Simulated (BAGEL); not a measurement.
# GeH3F (fluorogermane): HF/6-31G(d) (density fitting with qzvpp-jkfit, spherical functions)

What is the vertical ionisation energy of GeH3F (fluorogermane) at HF/6-31G* (density fitting with qzvpp-jkfit, spherical functions)? 

The results are computed with BAGEL 1.2.2.

18 further runs of the same task are left out: 2 that didn't finish, 16 set aside as unsound or not needed.

## Step 1: The structure to begin with

GeH3F: 5 atoms, total charge 0, spin state singlet. As SMILES, `[F][GeH3]`. The shape is that of a PBE0-D4/def2-TZVP optimisation.

Bond lengths: F1–Ge2 1.742 Å, Ge2–H3 1.533 Å, Ge2–H4 1.533 Å, Ge2–H5 1.533 Å. Angles: F1–Ge2–H3 106.2°, F1–Ge2–H4 106.2°, F1–Ge2–H5 106.3°, H3–Ge2–H4 112.5°, H3–Ge2–H5 112.5°, H4–Ge2–H5 112.5°.

## Step 2: The energy at HF/6-31G(d) (density fitting with qzvpp-jkfit, spherical functions)

File input.json:

```json
{ "bagel": [

{
  "title": "molecule",
  "basis": "6-31gs.json",
  "df_basis": "qzvpp-jkfit",
  "angstrom": "true",
  "geometry": [
    { "atom": "F", "xyz": [   -1.046500,    0.474300,    1.162200 ] },
    { "atom": "Ge", "xyz": [    0.068200,   -0.041600,   -0.072800 ] },
    { "atom": "H", "xyz": [    1.331000,   -0.512000,    0.658600 ] },
    { "atom": "H", "xyz": [   -0.627800,   -1.178000,   -0.831200 ] },
    { "atom": "H", "xyz": [    0.325100,    1.183600,   -0.958100 ] }
  ]
},
{
  "title": "hf"
},
{
  "title": "print",
  "file": "orbitals.molden",
  "orbitals": "true"
}

]}
```

The basis set 6-31G* is read from a file made from the Basis Set Exchange's data (not shown).

Run with:

```
$ BAGEL_NUM_THREADS=1 BAGEL input.json > input.out
```

Output:

```text
* using 1 threads per process

  ===============================================================
  ===============================================================

  *** Geometry ***

  { "atom" : "F", "xyz" : [     -1.977598,      0.896297,      2.196240 ] },
  { "atom" : "Ge", "xyz" : [      0.128879,     -0.078613,     -0.137572 ] },
  { "atom" : "H", "xyz" : [      2.515225,     -0.967540,      1.244574 ] },
  { "atom" : "H", "xyz" : [     -1.186370,     -2.226097,     -1.570740 ] },
  { "atom" : "H", "xyz" : [      0.614350,      2.236680,     -1.810547 ] },

  Number of auxiliary basis functions:      397

  Since a DF basis is specified, we compute 2- and 3-index integrals:
    o Being stored without compression. Storage requirement is 0.009 GB

  Number of basis functions:       52
  Number of electrons      :       44

    * METHOD: MOLECULE                             0.14

  *** RHF ***

  === Nuclear Repulsion ===
   126.6990299361

      * DIIS with orbital gradients will be used.

  === RHF iteration (6-31gs.json) ===
      0      -2176.14563022          0.02340325           0.03
      1      -2176.22119421          0.01626882           0.02
      2      -2176.27386434          0.00119958           0.02
      3      -2176.27439586          0.00029530           0.02
      4      -2176.27441188          0.00008214           0.02
      5      -2176.27441414          0.00001912           0.03
      6      -2176.27441436          0.00000367           0.03
      7      -2176.27441437          0.00000070           0.02
      8      -2176.27441437          0.00000017           0.03
      9      -2176.27441437          0.00000003           0.03
     10      -2176.27441437          0.00000001           0.03
     11      -2176.27441437          0.00000000           0.03
    * SCF iteration converged.

    * Permanent dipole moment:
           (   -0.617181,     0.285420,     0.683941) a.u.

    * METHOD: HF                                   0.45

    * METHOD: PRINT                                0.01

  ===============================================================
```

Run time: 0.72 s. Hardware: 1 thread of Arm Neoverse V1, shared host.

## Step 3: The doublet cation, same level

File hf.json:

```json
{ "bagel" : [

{
  "title" : "molecule",
  "basis" : "6-31gs.json",
  "df_basis" : "qzvpp-jkfit",
  "angstrom" : "true",
  "geometry" : [
    { "atom" : "F", "xyz" : [   -1.046500,    0.474300,    1.162200 ] },
    { "atom" : "Ge", "xyz" : [    0.068200,   -0.041600,   -0.072800 ] },
    { "atom" : "H", "xyz" : [    1.331000,   -0.512000,    0.658600 ] },
    { "atom" : "H", "xyz" : [   -0.627800,   -1.178000,   -0.831200 ] },
    { "atom" : "H", "xyz" : [    0.325100,    1.183600,   -0.958100 ] }
  ]
},
{ "title" : "uhf", "charge" : 1, "nopen" : 1 },
{ "title" : "print", "file" : "orbitals.molden", "orbitals" : "true" }

]}
```

The basis set 6-31G* is read from a file made from the Basis Set Exchange's data (not shown).

Run with:

```
$ BAGEL_NUM_THREADS=1 BAGEL hf.json > hf.out
```

Output:

```text
* using 1 threads per process

  ===============================================================
  ===============================================================

  *** Geometry ***

  { "atom" : "F", "xyz" : [     -1.977598,      0.896297,      2.196240 ] },
  { "atom" : "Ge", "xyz" : [      0.128879,     -0.078613,     -0.137572 ] },
  { "atom" : "H", "xyz" : [      2.515225,     -0.967540,      1.244574 ] },
  { "atom" : "H", "xyz" : [     -1.186370,     -2.226097,     -1.570740 ] },
  { "atom" : "H", "xyz" : [      0.614350,      2.236680,     -1.810547 ] },

  Number of auxiliary basis functions:      397

  Since a DF basis is specified, we compute 2- and 3-index integrals:
    o Being stored without compression. Storage requirement is 0.009 GB

  Number of basis functions:       52
  Number of electrons      :       44

    * METHOD: MOLECULE                             0.14

  *** Open-shell HF ***

  === Nuclear Repulsion ===
   126.6990299361

      * DIIS with orbital gradients will be used.

  === UHF iteration (6-31gs.json) ===
      0      -2175.63911999          0.05098297           0.06
      1      -2175.71276695          0.04648400           0.05
      2      -2175.76004751          0.03542401           0.05
      3      -2175.82314460          0.00174053           0.06
      4      -2175.82435027          0.00089141           0.05
      5      -2175.82477073          0.00061932           0.05
      6      -2175.82502635          0.00039541           0.05
      7      -2175.82518111          0.00012950           0.05
      8      -2175.82520754          0.00008680           0.05
      9      -2175.82521262          0.00004468           0.05
     10      -2175.82521679          0.00001870           0.05
     11      -2175.82521727          0.00001015           0.05
     12      -2175.82521739          0.00000792           0.05
     13      -2175.82521745          0.00000650           0.05
     14      -2175.82521749          0.00000575           0.05
     15      -2175.82521753          0.00000546           0.05
     16      -2175.82521755          0.00000532           0.05
     17      -2175.82521761          0.00000514           0.05
     18      -2175.82521763          0.00000517           0.05
     19      -2175.82521762          0.00000516           0.05
     20      -2175.82521762          0.00000516           0.05
     21      -2175.82521761          0.00000519           0.05
     22      -2175.82521762          0.00000517           0.05
     23      -2175.82521770          0.00000513           0.05
     24      -2175.82521773          0.00000518           0.05
     25      -2175.82521769          0.00000513           0.05
     26      -2175.82521771          0.00000516           0.05
     27      -2175.82521763          0.00000510           0.05
     28      -2175.82521708          0.00000484           0.05
     29      -2175.82521620          0.00000459           0.05
     30      -2175.82521608          0.00000440           0.05
     31      -2175.82521462          0.00000616           0.05
     32      -2175.82521463          0.00000569           0.05
     33      -2175.82521444          0.00000444           0.05
     34      -2175.82521439          0.00000395           0.05
     35      -2175.82521284          0.00000807           0.05
     36      -2175.82521401          0.00000384           0.05
     37      -2175.82521334          0.00000345           0.05
     38      -2175.82521317          0.00000339           0.05
     39      -2175.82521308          0.00000327           0.05
     40      -2175.82521251          0.00000315           0.05
     41      -2175.82521096          0.00001381           0.05
     42      -2175.82521070          0.00001706           0.05
     43      -2175.82521064          0.00002035           0.05
     44      -2175.82521110          0.00000826           0.05
     45      -2175.82521117          0.00000218           0.05
     46      -2175.82521130          0.00000168           0.05
     47      -2175.82521123          0.00000157           0.05
     48      -2175.82521108          0.00000148           0.05
     49      -2175.82521088          0.00000183           0.05
     50      -2175.82521079          0.00000190           0.05
     51      -2175.82521074          0.00000392           0.05
     52      -2175.82521075          0.00000051           0.05
     53      -2175.82521075          0.00000031           0.05
     54      -2175.82521075          0.00000052           0.05
     55      -2175.82521075          0.00000010           0.05
     56      -2175.82521075          0.00000007           0.05
     57      -2175.82521075          0.00000006           0.05
     58      -2175.82521075          0.00000005           0.05
     59      -2175.82521075          0.00000005           0.05
     60      -2175.82521075          0.00000004           0.05
     61      -2175.82521075          0.00000003           0.05
     62      -2175.82521075          0.00000002           0.05
     63      -2175.82521075          0.00000001           0.05
     64      -2175.82521075          0.00000001           0.05
    * SCF iteration converged.

    * S^2 (UHF) is 0.8105

    * Permanent dipole moment:
           (   -1.164576,     1.026081,     1.087121) a.u.

    * METHOD: UHF                                  3.53

    * METHOD: PRINT                                0.01

  ===============================================================
```

Run time: 3.9 s. Hardware: 1 thread of Arm Neoverse V1, shared host.

## Step 4: Results

Level: HF/6-31G* (density fitting with qzvpp-jkfit, spherical functions).

| quantity | value |
| --- | --- |
| singlet GeH3F: total energy | -2176.27441 Eh |
| singlet GeH3F: dipole moment | 2.45 D |
| singlet GeH3F: HOMO energy | -13.14 eV |
| singlet GeH3F: LUMO energy | 2.98 eV |
| singlet GeH3F: HOMO–LUMO gap | 16.12 eV |
| doublet cation: total energy | -2175.82521 Eh |
| doublet cation: ⟨S²⟩ | 0.810 |
| vertical ionisation energy (to the doublet cation) | 12.223 eV |

**Reading.** Removing an electron at fixed nuclei costs 12.22 eV (1179 kJ/mol). −ε(HOMO) before ionisation, 13.14 eV, is 0.92 eV above this ionisation energy.
